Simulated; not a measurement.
**FeNi3: a relaxation**

The task: find the equilibrium cell of FeNi3, and whether it has a gap.

Program: an electronic-structure code. Level of theory: DFT PBE, scalar-relativistic, plane waves, PAW. These are calculated values, not measurements.

1 further run of the same task is left out (for a known fault of the program).

## Step 1: Starting point

The structure is triclinic, space group P1 (No. 1). The conventional cell has a = 6.169 Å, b = 6.169 Å, c = 6.169 Å, α = 109.47°, β = 109.47°, γ = 109.47°. Fe (site symmetry 1) has 2 Fe at 2.52 Å and 10 Ni at 2.52 Å as nearest neighbours. Fe (site symmetry 1) has 3 Fe at 2.52 Å and 9 Ni at 2.52 Å as nearest neighbours. Ni (site symmetry 1) is surrounded by 4 Fe at 2.52 Å and 8 Ni at 2.52 Å. Ni (site symmetry 1) is surrounded by 10 Ni at 2.52 Å and 2 Fe at 2.52 Å. Ni (site symmetry 1) has 3 Fe at 2.52 Å and 9 Ni at 2.52 Å as nearest neighbours. Only part of the 16 independent sites is listed.

Structure file:

```cif
data_structure
_symmetry_space_group_name_H-M 'P 1'
_symmetry_Int_Tables_number 1
_cell_length_a 6.1687
_cell_length_b 6.1687
_cell_length_c 6.1687
_cell_angle_alpha 109.471
_cell_angle_beta 109.471
_cell_angle_gamma 109.471
_cell_volume 180.70
loop_
_atom_site_label
_atom_site_type_symbol
_atom_site_fract_x
_atom_site_fract_y
_atom_site_fract_z
_atom_site_occupancy
Fe1 Fe 0.00000 0.00000 0.00000 1
Fe2 Fe 0.75000 0.25000 0.00000 1
Fe3 Fe 0.75000 0.00000 0.25000 1
Fe4 Fe 0.50000 0.50000 0.00000 1
Ni1 Ni 0.50000 0.25000 0.25000 1
Ni2 Ni 0.50000 0.00000 0.50000 1
Ni3 Ni 0.25000 0.75000 0.00000 1
Ni4 Ni 0.25000 0.50000 0.25000 1
Ni5 Ni 0.25000 0.25000 0.50000 1
Ni6 Ni 0.25000 0.00000 0.75000 1
Ni7 Ni 0.00000 0.75000 0.25000 1
Ni8 Ni 0.00000 0.50000 0.50000 1
Ni9 Ni 0.00000 0.25000 0.75000 1
Ni10 Ni 0.75000 0.75000 0.50000 1
Ni11 Ni 0.75000 0.50000 0.75000 1
Ni12 Ni 0.50000 0.75000 0.75000 1
```

## Step 2: A first look at the start

File input.yaml:

```yaml
crystal:
  lattice:
    - [-3.56151128, 3.56151128, -3.56151128]
    - [-3.56151128, -3.56151128, 3.56151128]
    - [3.56151128, 3.56151128, 3.56151128]
  atoms:
    - { symbol: Fe, position: [0.0, 0.0, 0.0], spin: 4.0 }
    - { symbol: Fe, position: [0.75, 0.25, 0.0], spin: 4.0 }
    - { symbol: Fe, position: [0.75, 0.0, 0.25], spin: 4.0 }
    - { symbol: Fe, position: [0.5, 0.5, 0.0], spin: 4.0 }
    - { symbol: Ni, position: [0.5, 0.25, 0.25], spin: 2.0 }
    - { symbol: Ni, position: [0.5, 0.0, 0.5], spin: 2.0 }
    - { symbol: Ni, position: [0.25, 0.75, 0.0], spin: 2.0 }
    - { symbol: Ni, position: [0.25, 0.5, 0.25], spin: 2.0 }
    - { symbol: Ni, position: [0.25, 0.25, 0.5], spin: 2.0 }
    - { symbol: Ni, position: [0.25, 0.0, 0.75], spin: 2.0 }
    - { symbol: Ni, position: [0.0, 0.75, 0.25], spin: 2.0 }
    - { symbol: Ni, position: [0.0, 0.5, 0.5], spin: 2.0 }
    - { symbol: Ni, position: [0.0, 0.25, 0.75], spin: 2.0 }
    - { symbol: Ni, position: [0.75, 0.75, 0.5], spin: 2.0 }
    - { symbol: Ni, position: [0.75, 0.5, 0.75], spin: 2.0 }
    - { symbol: Ni, position: [0.5, 0.75, 0.75], spin: 2.0 }
basis:
  ecutwfc: 420
kpoints:
  mp_grid: { grid: [4, 4, 4] }
hamiltonian:
  xc: pbe
scf:
  occupations: { method: gaussian, width: 0.1 }
  lower_state_search: "off"
output:
  forces: true
  stress: true
  eigenvalues: true
  populations: true
magnetization:
  spin_polarized: true
```

On the command line:

```bash
$ dft run input.yaml --threads 8 --pin off --max-ram 22528MiB --backend cpu --events-out ev --progress --plain --runs-dir out
```

The log of the run:

```text
Warning: RAYON_NUM_THREADS=8 ignored (pool sized by the plan → 8); use --threads N
Engine: dft, x86_64-unknown-linux-gnu
Pseudopotentials: kind: paw
Pseudopotential: Fe, paw, valence charge 16, recommended cutoff 420 eV (normal), Fe.paw
Pseudopotential: Ni, paw, valence charge 18, recommended cutoff 420 eV (normal), Ni.paw
Functional definition: PBE
  parameter kappa = 0.804
  parameter beta = 0.06672455060314922
  exchange = pbe_x(kappa = kappa, mu = beta*pi^2/3)
  correlation = pbe_c(beta = beta)
Crystal: 16 atoms, lattice volume = 180.702 Å³
Basis set: ecut = 420 eV, 3511 PW (Γ), exchange–correlation on 90×90×90 points (8 copies of the dense FFT grid, shifted against one another)
Bands: 192, of which v1, the nominal top of the filled ones, is band 140 counted from 1 (139 counted from 0)
Symmetry: 1 space group operations
Space group: P1 (ITA 1), of the structure as read, at distance tolerance 5.7e-5 Å
Magnetic group: BNS 1.1 (UNI 1), of the structure as read, at distance tolerance 5.7e-5 Å
k-points: 36 of 64 (time reversal used)
Non-local potential: Fe, projectors of the file, l = 0: 3, l = 1: 2, l = 2: 3, l = 3: 1
Non-local potential: Ni, projectors of the file, l = 0: 3, l = 1: 2, l = 2: 3, l = 3: 1
PAW form: soft (Blöchl's): semilocal exchange-correlation on the pseudo side does not see the compensation charge
PAW one-centre angular grid: Fe, 590 points (default); XC on 64 Gauss nodes
PAW one-centre angular grid: Ni, 590 points (default); XC on 64 Gauss nodes
Initial density: superposition of atomic densities (chi_scale 0.1, normalization cell)
Starting moments: Σ|m| = 40 μB on 16 of 16 sites
Initial wavefunctions: pseudopotential atomic-orbital guess
Functional: x = pbe(κ = 0.804, μ = 0.2195149727645171), c = pbe(β = 0.06672455060314922)
SCF iter   1: F=—  HF=-87995.813289 eV  |F-HF|=—  |Δ(HF+E_count)|=         —  Δρ=1.58e-1 (↑1.16e-1 ↓1.58e-1)  dr2=1.86e1  dr2_m=2.77e1  M=21.945 μB ∫|m|=23.711 μB  β_m=0.30  ethr=3.10e-3  ⟨swp⟩=5.2  Hψ=43891  notcnv=0  defer=120
preconditioner: auto → Kerker (q_TF=auto, 2.935 Å⁻¹)  [metal: Δε(μ)=0.003 eV  Ē_g=10.891 eV  σ=0.100 eV  W_gap=0.01  n_scr=78 (ndim 8)  ℏωp=34.1 eV  f_vac=0.000  D(μ)=19.71/eV (n_scr^D=248)]
spin=Collinear: Kerker preconditioning applied to the charge; magnetization (m = ρ↑ − ρ↓) channel mixes plain (no charge-response kernel on spin).
SCF iter   2: F=—  HF=-87996.317127 eV  |F-HF|=—  |Δ(HF+E_count)|=   5.04e-1  Δρ=1.16e-1 (↑1.16e-1 ↓1.11e-1)  dr2=1.49e1  dr2_m=1.78e1  M=22.374 μB ∫|m|=24.515 μB  β_m=0.30  ethr=3.10e-3  ⟨swp⟩=2.7  Hψ=20565  notcnv=0  defer=2191
Mixer restart at iter 2: flushing history
spin-set hold released at iteration 2 (the charge has settled, or the pull on large starting moments outlasts its swing): the magnetisation degrees of freedom join the quasi-Newton model from the next iteration; the mixer history was flushed
SCF iter   3: F=—  HF=-87998.741126 eV  |F-HF|=—  |Δ(HF+E_count)|=    2.42e0  Δρ=1.61e-1 (↑8.47e-2 ↓1.61e-1)  dr2=3.53e1  dr2_m=1.93e1  M=20.671 μB ∫|m|=22.815 μB  β_m=0.37  ethr=3.10e-3  ⟨swp⟩=3.1  Hψ=19780  notcnv=0  defer=2181
SCF iter   4: F=—  HF=-88002.115649 eV  |F-HF|=—  |Δ(HF+E_count)|=    3.37e0  Δρ=1.81e-1 (↑8.40e-2 ↓1.81e-1)  dr2=9.65e1  dr2_m=1.15e1  M=20.605 μB ∫|m|=22.871 μB  β_m=0.08  ethr=3.10e-3  ⟨swp⟩=3.0  Hψ=24044  notcnv=0  defer=2192
SCF iter   5: F=—  HF=-87998.695347 eV  |F-HF|=—  |Δ(HF+E_count)|=    3.42e0  Δρ=5.29e-2 (↑4.24e-2 ↓5.29e-2)  dr2=2.02e0  dr2_m=3.30e0  M=20.544 μB ∫|m|=22.617 μB  β_m=0.18  ethr=3.10e-3  ⟨swp⟩=2.8  Hψ=20958  notcnv=0  defer=2195
SCF iter   6: F=—  HF=-87999.219541 eV  |F-HF|=—  |Δ(HF+E_count)|=   5.24e-1  Δρ=1.88e-2 (↑6.70e-3 ↓1.88e-2)  dr2=5.03e-1  dr2_m=2.01e-1  M=18.186 μB ∫|m|=20.367 μB  β_m=0.20  ethr=7.20e-4  ⟨swp⟩=2.1  Hψ=15562  notcnv=0  defer=2194
SCF iter   7: F=—  HF=-87999.202526 eV  |F-HF|=—  |Δ(HF+E_count)|=   1.70e-2  Δρ=9.21e-3 (↑5.00e-3 ↓9.21e-3)  dr2=1.26e-1  dr2_m=5.99e-2  M=17.923 μB ∫|m|=20.072 μB  β_m=0.41  ethr=1.80e-4  ⟨swp⟩=1.9  Hψ=12439  notcnv=0  defer=2193
SCF iter   8: F=—  HF=-87999.217604 eV  |F-HF|=—  |Δ(HF+E_count)|=   1.51e-2  Δρ=9.99e-3 (↑5.71e-3 ↓9.99e-3)  dr2=3.36e-1  dr2_m=4.00e-2  M=17.806 μB ∫|m|=19.833 μB  β_m=0.48  ethr=4.50e-5  ⟨swp⟩=2.1  Hψ=17529  notcnv=0  defer=2193
SCF iter   9: F=—  HF=-87999.237614 eV  |F-HF|=—  |Δ(HF+E_count)|=   2.00e-2  Δρ=1.43e-2 (↑6.52e-3 ↓1.43e-2)  dr2=5.32e-1  dr2_m=6.35e-2  M=17.717 μB ∫|m|=19.556 μB  β_m=0.37  ethr=4.50e-5  ⟨swp⟩=2.1  Hψ=18187  notcnv=0  defer=2193
[... 11 lines left out ...]
SCF iter  21: F=—  HF=-87999.226223 eV  |F-HF|=—  |Δ(HF+E_count)|=   2.04e-4  Δρ=1.05e-4 (↑5.64e-5 ↓1.05e-4)  dr2=2.87e-5  dr2_m=4.31e-6  M=17.896 μB ∫|m|=19.686 μB  β_m=0.32  ethr=1.84e-8  ⟨swp⟩=1.0  Hψ=12703  notcnv=0  defer=2193
SCF iter  22: F=—  HF=-87999.226223 eV  |F-HF|=—  |Δ(HF+E_count)|=   4.18e-7  Δρ=1.19e-4 (↑3.87e-5 ↓1.19e-4)  dr2=3.91e-5  dr2_m=4.61e-6  M=17.896 μB ∫|m|=19.687 μB  β_m=0.26  ethr=1.02e-8  ⟨swp⟩=1.3  Hψ=12549  notcnv=0  defer=2193
SCF iter  23: F=—  HF=-87999.226223 eV  |F-HF|=—  |Δ(HF+E_count)|=   3.63e-7  Δρ=6.94e-5 (↑1.77e-5 ↓6.94e-5)  dr2=1.20e-5  dr2_m=1.86e-6  M=17.897 μB ∫|m|=19.688 μB  β_m=0.22  ethr=1.02e-8  ⟨swp⟩=1.0  Hψ=11631  notcnv=0  defer=2193
SCF iter  24: F=—  HF=-87999.226223 eV  |F-HF|=—  |Δ(HF+E_count)|=   3.64e-7  Δρ=2.81e-5 (↑9.67e-6 ↓2.81e-5)  dr2=1.97e-6  dr2_m=3.60e-7  M=17.897 μB ∫|m|=19.688 μB  β_m=0.30  ethr=4.29e-9  ⟨swp⟩=1.0  Hψ=11631  notcnv=0  defer=2193
SCF iter  25: F=—  HF=-87999.226222 eV  |F-HF|=—  |Δ(HF+E_count)|=   5.78e-8  Δρ=2.10e-5 (↑8.83e-6 ↓2.10e-5)  dr2=1.14e-6  dr2_m=1.25e-7  M=17.897 μB ∫|m|=19.688 μB  β_m=0.32  ethr=7.04e-10  ⟨swp⟩=1.0  Hψ=11631  notcnv=0  defer=2193
SCF iter  26: F=—  HF=-87999.226222 eV  |F-HF|=—  |Δ(HF+E_count)|=   3.26e-9  Δρ=1.53e-5 (↑5.37e-6 ↓1.53e-5)  dr2=6.28e-7  dr2_m=8.18e-8  M=17.897 μB ∫|m|=19.688 μB  β_m=0.32  ethr=4.09e-10  ⟨swp⟩=1.0  Hψ=11631  notcnv=0  defer=2193
SCF iter  27: F=—  HF=-87999.226222 eV  |F-HF|=—  |Δ(HF+E_count)|=   1.20e-8  Δρ=1.34e-5 (↑5.28e-6 ↓1.34e-5)  dr2=4.57e-7  dr2_m=5.30e-8  M=17.897 μB ∫|m|=19.688 μB  β_m=0.26  ethr=2.24e-10  ⟨swp⟩=1.2  Hψ=11677  notcnv=0  defer=2193
SCF iter  28: F=—  HF=-87999.226222 eV  |F-HF|=—  |Δ(HF+E_count)|=   1.25e-8  Δρ=8.07e-6 (↑2.26e-6 ↓8.07e-6)  dr2=1.05e-7  dr2_m=3.66e-8  M=17.897 μB ∫|m|=19.688 μB  β_m=0.31  ethr=1.63e-10  ⟨swp⟩=1.0  Hψ=11631  notcnv=0  defer=2193
SCF iter  29: F=—  HF=-87999.226222 eV  |F-HF|=—  |Δ(HF+E_count)|=   7.71e-9  Δρ=7.03e-6 (↑3.28e-6 ↓7.03e-6)  dr2=1.49e-7  dr2_m=1.29e-8  M=17.897 μB ∫|m|=19.688 μB  β_m=0.25  ethr=3.57e-11  ⟨swp⟩=9.1  Hψ=62794  notcnv=0
SCF iter  30: F=-87999.226222 eV  HF=-87999.226222 eV  |F-HF|=2.76e-8  |Δ(HF+E_count)|=   3.97e-9  Δρ=4.09e-6 (↑1.65e-6 ↓4.09e-6)  dr2=3.23e-8  dr2_m=8.59e-9  M=17.897 μB ∫|m|=19.688 μB  ethr=3.57e-11  ⟨swp⟩=2.1  Hψ=35148  notcnv=0
SCF 1 converged in 30 iterations: F = -87999.226222 eV  dr2 = 3.23e-8
SCF converged after 30 iterations
Magnetization: 17.8971 μB (148.9485 up, 131.0515 down)
Absolute magnetization: 19.6969 μB (∫|ρ↑−ρ↓|, with the PAW one-centre terms)
Spin contamination: 0.4489 ħ² per cell (⟨S²⟩ above its minimum at these occupations)
Per-site moments (μB) at R_I (Å): [(2.7760590414950435, 1.0388271206611568), (2.6789698723389384, 1.0388271206611568), (2.714893906249503, 1.0388271206611568), (2.778992876281588, 1.038827120661157), (0.6303181863961234, 1.038827120661157), (0.5636398242342489, 1.038827120661157), (0.6516092174524376, 1.0388271206611568), (0.5916604548060351, 1.038827120661157), (0.6156896528988429, 1.038827120661157), (0.6668947932384163, 1.0388271206611568), (0.6612208814495574, 1.0388271206611568), (0.6066138068365269, 1.038827120661157), (0.5854932048670377, 1.0388271206611568), (0.6488014107751946, 1.038827120661157), (0.6238287516455165, 1.0388271206611568), (0.6737476976460784, 1.0388271206611568)]
Free energy (F): -87999.226222 eV
Harris-Foulkes:  -87999.226222 eV  (|F-HF|=2.76e-8)
Internal energy: -87999.132856 eV  (E = F + TS)
E sigma→0 (E₀):  -87999.179539 eV
Entropy (-TS):   -0.093367 eV (-5.835 meV/atom)
Fermi energy:    17.783163 eV
--- Per-component energies (eV) ---
  E_band       = -4401.833117
  E_kinetic    = 4775.650938
  E_local      = -50366.457785  (includes V_loc(G=0)·N_el)
  E_nonlocal   = 8508.555157
  E_hartree    = 21049.576840
  E_xc         = -1484.993930
  E_vxc        = -1913.737484  (∫ρ·V_xc dr)
  E_paw        = -25026.328707  (= ΣΔE_a)
  E_vpaw       = -7505.012531  (= ΣTr[D̂ρ^β])
  E_aug_tail   = 0.007786  (compensation charges beyond the density's cutoff)
  E_ewald      = -45455.143155
  E_smearing   = -0.093367  (= −TS)
  E_closure    = 0.000000  (closes the sum)
  Σ components = -87999.226222   (vs F -87999.226222, Δ=0.00e0)
--- Forces (eV/Å), atoms counted from 1 ---
  atom   1  Fe    -0.22835749     0.06210989    -0.22626999
  atom   2  Fe    -0.25736808    -0.14793377    -0.06626906
  atom   3  Fe     0.15518913     0.28757634     0.63877947
  atom   4  Fe     0.28443455    -0.17546015    -0.12517025
  atom   5  Ni    -0.01024839     0.06712966     0.05515088
  atom   6  Ni    -0.04528878    -0.00497290    -0.05357210
  atom   7  Ni     0.02313847     0.06537442    -0.08830096
  atom   8  Ni     0.01161347     0.05040704     0.05036216
  atom   9  Ni    -0.05198204    -0.03385284    -0.05006903
  atom  10  Ni    -0.04013248    -0.02170910     0.08939791
  atom  11  Ni     0.00662835     0.03961345     0.02962645
  atom  12  Ni     0.10041910     0.00984224    -0.15144875
  atom  13  Ni    -0.01989494    -0.05084213     0.01569933
  atom  14  Ni    -0.01186401    -0.11900826    -0.03927209
  atom  15  Ni     0.06595623     0.01470091    -0.04554213
  atom  16  Ni     0.01775997    -0.04298046    -0.03310685
  max |Σ_I F_I| component: 5.66e-6 eV/Å
--- Stress (GPa, compression-positive) ---
       -3.356122      -0.251942       0.062320
       -0.251943      -3.176333       0.514398
        0.062319       0.514397      -3.210310
  P = ⅓ Tr σ = -3.2476 GPa (-32.476 kbar)
--- Band table (eV; the first three rows and the last of 72) ---
  k-point 0 ↑: bands = ["-85.8921", "-85.8656", "-85.8450", "-85.8149", "-85.8067", "-85.7983", "-85.7577", "-85.7392", "-85.7082", "-85.7019", "-85.6948", "-85.6209", "-70.9717", "-70.9641", "-70.8432", "-70.7675", "-46.3113", "-46.2993", "-46.2883", "-46.2812", "-46.2658", "-46.2574", "-46.2500", "-46.2382", "-46.2292", "-46.2262", "-46.2172", "-46.2116", "-46.2064", "-46.1843", "-46.1821", "-46.1728", "-46.1624", "-46.1560", "-46.1506", "-46.1438", "-46.1358", "-46.1341", "-46.1222", "-46.1097", "-46.1026", "-46.0926", "-46.0878", "-46.0868", "-46.0776", "-46.0720", "-46.0568", "-46.0381", "-46.0160", "-46.0087", "-46.0014", "-45.9567", "-37.0553", "-37.0519", "-37.0322", "-37.0238", "-36.9769", "-36.9666", "-36.9500", "-36.8761", "-36.8608", "-36.8490", "-36.7849", "-36.6711", "8.8694", "12.8348", "12.9108", "13.0553", "13.2718", "13.3825", "13.3856", "13.4026", "13.4251", "13.4727", "13.4941", "13.5223", "13.5420", "13.5723", "13.5914", "13.6043", "13.6282", "13.6430", "13.6957", "14.4027", "14.5170", "14.5586", "14.5712", "14.6191", "14.6491", "14.6545", "14.6819", "14.7201", "14.7535", "14.7709", "14.8148", "14.8215", "14.8347", "14.8498", "14.8570", "14.8625", "14.8679", "14.8751", "15.0029", "15.0361", "15.0567", "15.0707", "15.1078", "15.3265", "15.3473", "15.3615", "15.7560", "15.7964", "15.9175", "15.9328", "15.9587", "15.9837", "16.0093", "16.0680", "16.0772", "16.0967", "16.1065", "16.1150", "16.2849", "16.3353", "16.3566", "16.3578", "16.3854", "16.3936", "16.3993", "16.4079", "16.4277", "16.4365", "16.4485", "16.4801", "16.4866", "16.4912", "17.1331", "17.1447", "17.1601", "17.2832", "17.2887", "17.3295", "17.3511", "17.3592", "17.3857", "18.6433", "18.6461", "18.6477", "18.6548", "18.6865", "18.6949", "18.7029", "18.7181", "18.7600", "18.7652", "18.7786", "18.7863", "20.0830", "20.0965", "20.1063", "26.6923", "26.7510", "26.8364", "28.8715", "28.9538", "28.9677", "28.9719", "29.0012", "29.0224", "29.0316", "29.0477", "29.0831", "29.0995", "29.1075", "29.1669", "30.1298", "30.1345", "30.1722", "30.1789", "30.1809", "30.2065", "30.2120", "30.2437", "30.4872", "30.5724", "30.5865", "30.7013", "32.0168", "32.0227", "32.1415", "32.1492", "32.2696"]
[... 3 lines left out ...]
--- Löwdin populations: 16 sites ---
  site symbol       q [e]    m [muB]
     0     Fe     15.7114     2.8385
     1     Fe     15.7350     2.7521
     2     Fe     15.7255     2.7866
     3     Fe     15.7105     2.8417
     4     Ni     17.7864     0.6168
     5     Ni     17.8103     0.5382
     6     Ni     17.7865     0.6315
     7     Ni     17.8004     0.5723
     8     Ni     17.7978     0.5945
     9     Ni     17.7831     0.6469
    10     Ni     17.7796     0.6465
    11     Ni     17.8008     0.5807
    12     Ni     17.7952     0.5740
    13     Ni     17.7902     0.6274
    14     Ni     17.7921     0.6055
    15     Ni     17.7760     0.6591
  spilling = 0.012926 (of n_electrons = 280.000000)
```

It took 66 s on 8 threads of Intel Xeon Platinum 8488C (Sapphire Rapids), shared host; peak memory 2.7 GiB.

Site by site:

```csv
atom,moment in the atom's sphere (μB),Löwdin electrons
Fe1,2.78,15.71
Fe2,2.68,15.73
Fe3,2.71,15.73
Fe4,2.78,15.71
Ni5,0.63,17.79
Ni6,0.56,17.81
Ni7,0.65,17.79
Ni8,0.59,17.80
Ni9,0.62,17.80
Ni10,0.67,17.78
Ni11,0.66,17.78
Ni12,0.61,17.80
Ni13,0.59,17.80
Ni14,0.65,17.79
Ni15,0.62,17.79
Ni16,0.67,17.78
```

The Löwdin counts miss 3.62 of the 280 electrons, which the atomic orbitals do not span, so they are no charges.

The probe gives pressure -3.2 GPa, largest force 0.72 eV/Å, gap on this mesh none (metal). With stress or forces this large, a rough relaxation on a coarse mesh goes ahead of the careful one.

(Part 1 of 3 ends here.)
